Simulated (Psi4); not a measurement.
**GeH2ClO (SMILES [O][GeH2][Cl]) at UMP2/cc-pVQZ-DK (sfX2C, density fitting with def2-universal-jkfit, density fitting for correlation, sweep point 3)**

What is the energy change on altering one bond length of GeH2ClO at UMP2/cc-pVQZ-DK (sfX2C, density fitting with def2-universal-jkfit, density fitting for correlation, sweep point 3)? Input form: a Python script.

The results are computed with Psi4 1.11.

## (1) The structure to begin with

GeH2ClO: 5 atoms, total charge 0, spin state doublet. As SMILES, `[O][GeH2][Cl]`. The shape is that of a PBE0-D4/def2-TZVP optimisation.

Bond lengths: O1–Ge2 1.781 Å, Ge2–Cl3 2.144 Å, Ge2–H4 1.531 Å, Ge2–H5 1.531 Å. Angles: O1–Ge2–Cl3 110.8°, O1–Ge2–H4 106.5°, O1–Ge2–H5 106.5°, Cl3–Ge2–H4 108.2°, Cl3–Ge2–H5 108.2°, H4–Ge2–H5 116.7°.

## (2) The energy at UMP2/cc-pVQZ-DK (sfX2C, density fitting with def2-universal-jkfit, density fitting for correlation, sweep point 3)

File run.py:

```python
import psi4

psi4.set_memory('1600 MB')
psi4.set_num_threads(1)
psi4.core.set_output_file('output.dat', False)

molecule = psi4.geometry("""
0 2
O     -0.272400    -0.591800     1.625500
Ge     0.123700    -0.081200    -0.034500
Cl    -1.347100     1.290100    -0.778900
H      0.081000    -1.343800    -0.899000
H      1.464600     0.653000     0.045400
symmetry c1
""")

options = {'reference': 'uhf', 'puream': True, 'scf_type': 'df', 'num_frozen_docc': 15, 'maxiter': 100, 'df_basis_scf': 'def2-universal-jkfit', 'relativistic': 'x2c'}
psi4.set_options(options)

E = psi4.energy("mp2/cc-pVQZ-DK")
print('E =', round(E, 9))
```

The run is started by

```console
python run.py
```

output.dat:

```text
[...]
  Running in c1 symmetry.
[...]
  Nuclear repulsion =  264.047620248749411
[...]
  Multiplicity = 2
[...]
  Nalpha       = 30
  Nbeta        = 29
[...]
    Number of basis functions: 242
[...]
    WARNING: The X2C and Dirac Hamiltonians have substatially different eigenvalues!
             This is probably caused by the recontraction of the basis set.
[...]
   @DF-UHF iter   1: -2632.76110700535446   -3.45642e+00   1.00388e-02 DIIS/ADIIS
[...]
   @DF-UHF iter  16: -2634.17031845800693   -9.54969e-12   7.78302e-09 DIIS
[...]
   @S^2 Observed:                7.588566563E-01
[...]
    Orbital Energies [Eh]
    ---------------------
    Alpha Occupied:
       1A   -410.871968     2A   -105.207454     3A    -53.482071
       4A    -46.577648     5A    -46.577146     6A    -46.576829
       7A    -20.644814     8A    -10.626594     9A     -8.027998
      10A     -8.026834    11A     -8.026829    12A     -7.460581
      13A     -5.271828    14A     -5.270567    15A     -5.269717
      16A     -1.671931    17A     -1.667128    18A     -1.663830
      19A     -1.660638    20A     -1.660631    21A     -1.357018
      22A     -1.098680    23A     -0.752758    24A     -0.668897
      25A     -0.582636    26A     -0.576484    27A     -0.531230
      28A     -0.503530    29A     -0.470182    30A     -0.457770
    Alpha Virtual:
[...]
  @DF-UHF Final Energy: -2634.17031845800693
   => Energetics <=
    Nuclear Repulsion Energy =            264.0476202487494106
    One-Electron Energy =               -4190.9107596966941855
    Two-Electron Energy =                1292.6928209899378999
    Total Energy =                      -2634.1703184580069319
  UHF NO Occupations:
  HONO-2 :   28  A 1.9989248
  HONO-1 :   29  A 1.9978415
  HONO-0 :   30  A 1.0000000
  LUNO+0 :   31  A 0.0021585
  LUNO+1 :   32  A 0.0010752
[...]
 Multipole Moments:
 ------------------------------------------------------------------------------------
     Multipole            Electronic (a.u.)      Nuclear  (a.u.)        Total (a.u.)
 ------------------------------------------------------------------------------------
 L = 1.  Multiply by 2.5417464519 to convert [e a0] to [Debye]
 Dipole X            :          1.8841499           -1.1800896            0.7040603
 Dipole Y            :         -1.1084441            0.8482108           -0.2602334
 Dipole Z            :         -0.4175289           -0.0640067           -0.4815357
 Magnitude           :                                                    0.8917953
[...]
```

The script printed:

```text
E = -2634.850909316
```

Run time: 13 s. Hardware: 1 thread of AMD EPYC 9R45 (Zen 5), shared host; peak memory 0.85 GiB.

## (3) The distorted shape, same level

File clgeh2o.py:

```python
import psi4

psi4.set_memory('1600 MB')
psi4.set_num_threads(1)
psi4.core.set_output_file('run.log', False)

molecule = psi4.geometry("""
0 2
O     -0.942808    -0.958877     1.585553
Ge    -0.546708    -0.448277    -0.074447
Cl    -2.017508     0.923023    -0.818847
H     -0.589408    -1.710877    -0.938947
H      1.464600     0.653000     0.045400
symmetry c1
""")

psi4.set_options({
    'basis': 'cc-pVQZ-DK',
    'reference': 'uhf',
    'puream': True,
    'scf_type': 'df',
    'num_frozen_docc': 15,
    'maxiter': 100,
    'df_basis_scf': 'def2-universal-jkfit',
    'relativistic': 'x2c',
})

E, wfn = psi4.energy("mp2", return_wfn=True)
print(f'mp2 energy: {E:.10f} Eh')
```

The run is started by

```console
python clgeh2o.py
```

run.log:

```text
[...]
  Running in c1 symmetry.
[...]
  Nuclear repulsion =  259.516231227676599
[...]
  Multiplicity = 2
[...]
  Nalpha       = 30
  Nbeta        = 29
[...]
    Number of basis functions: 242
[...]
    WARNING: The X2C and Dirac Hamiltonians have substatially different eigenvalues!
             This is probably caused by the recontraction of the basis set.
[...]
   @DF-UHF iter   1: -2632.66287203070715   -3.67032e+00   9.91426e-03 DIIS/ADIIS
[...]
   @DF-UHF iter  29: -2634.09181570027931   -3.41061e-11   9.39137e-09 DIIS
[...]
   @S^2 Observed:                1.151741838E+00
[...]
    Orbital Energies [Eh]
    ---------------------
    Alpha Occupied:
       1A   -410.887293     2A   -105.215603     3A    -53.496360
       4A    -46.592070     5A    -46.591489     6A    -46.591075
       7A    -20.649217     8A    -10.634430     9A     -8.035635
      10A     -8.034789    11A     -8.033734    12A     -7.472060
      13A     -5.284020    14A     -5.282593    15A     -5.280110
      16A     -1.683265    17A     -1.678512    18A     -1.675144
      19A     -1.673350    20A     -1.672870    21A     -1.355493
      22A     -1.101407    23A     -0.720644    24A     -0.660238
      25A     -0.582720    26A     -0.570138    27A     -0.508373
      28A     -0.498666    29A     -0.474519    30A     -0.464379
    Alpha Virtual:
[...]
  @DF-UHF Final Energy: -2634.09181570027931
   => Energetics <=
    Nuclear Repulsion Energy =            259.5162312276765988
    One-Electron Energy =               -4181.3403031135358106
    Two-Electron Energy =                1287.7322561855801268
    Total Energy =                      -2634.0918157002788575
  UHF NO Occupations:
  HONO-2 :   28  A 1.9980254
  HONO-1 :   29  A 1.7797179
  HONO-0 :   30  A 1.0000000
  LUNO+0 :   31  A 0.2202821
  LUNO+1 :   32  A 0.0019746
[...]
 Multipole Moments:
 ------------------------------------------------------------------------------------
     Multipole            Electronic (a.u.)      Nuclear  (a.u.)        Total (a.u.)
 ------------------------------------------------------------------------------------
 L = 1.  Multiply by 2.5417464519 to convert [e a0] to [Debye]
 Dipole X            :          1.0036970           -0.5068263            0.4968708
 Dipole Y            :         -1.5314337            1.2168512           -0.3145825
 Dipole Z            :         -0.5391961           -0.0238896           -0.5630857
 Magnitude           :                                                    0.8141917
[...]
```

Standard output:

```text
mp2 energy: -2634.7610676637 Eh
```

Wall time 16 s (1 thread of AMD EPYC 9R45 (Zen 5), shared host); peak memory 0.85 GiB.

## (4) Results

At UMP2/cc-pVQZ-DK (sfX2C, density fitting with def2-universal-jkfit, density fitting for correlation, sweep point 3), 15 core orbitals frozen:

```
                                                                   quantity           value
                                                  first shape: total energy  -2634.85091 Eh
    first shape: HOMO energy (Hartree–Fock orbitals) (highest over α and β)       -12.46 eV
     first shape: LUMO energy (Hartree–Fock orbitals) (lowest over α and β)         1.49 eV
                  first shape: correlation energy (15 core orbitals frozen)      -680.6 mEh
                             first shape: ⟨S²⟩ of the reference determinant           0.759
                                              distorted shape: total energy  -2634.76107 Eh
distorted shape: HOMO energy (Hartree–Fock orbitals) (highest over α and β)       -10.76 eV
 distorted shape: LUMO energy (Hartree–Fock orbitals) (lowest over α and β)         0.82 eV
              distorted shape: correlation energy (15 core orbitals frozen)      -669.3 mEh
                         distorted shape: ⟨S²⟩ of the reference determinant           1.152
         energy change with the Ge2–H5 bond stretched from 1.531 to 2.296 Å        2.445 eV
```

In words: With the Ge2–H5 bond stretched from 1.531 to 2.296 Å the energy rises by 2.44 eV (56 kcal/mol). The first shape isn't relaxed at this level, so the change isn't measured from a minimum. ⟨S²⟩ (distorted shape) is 1.15 where a pure doublet has 0.75: the reference is spin-contaminated.
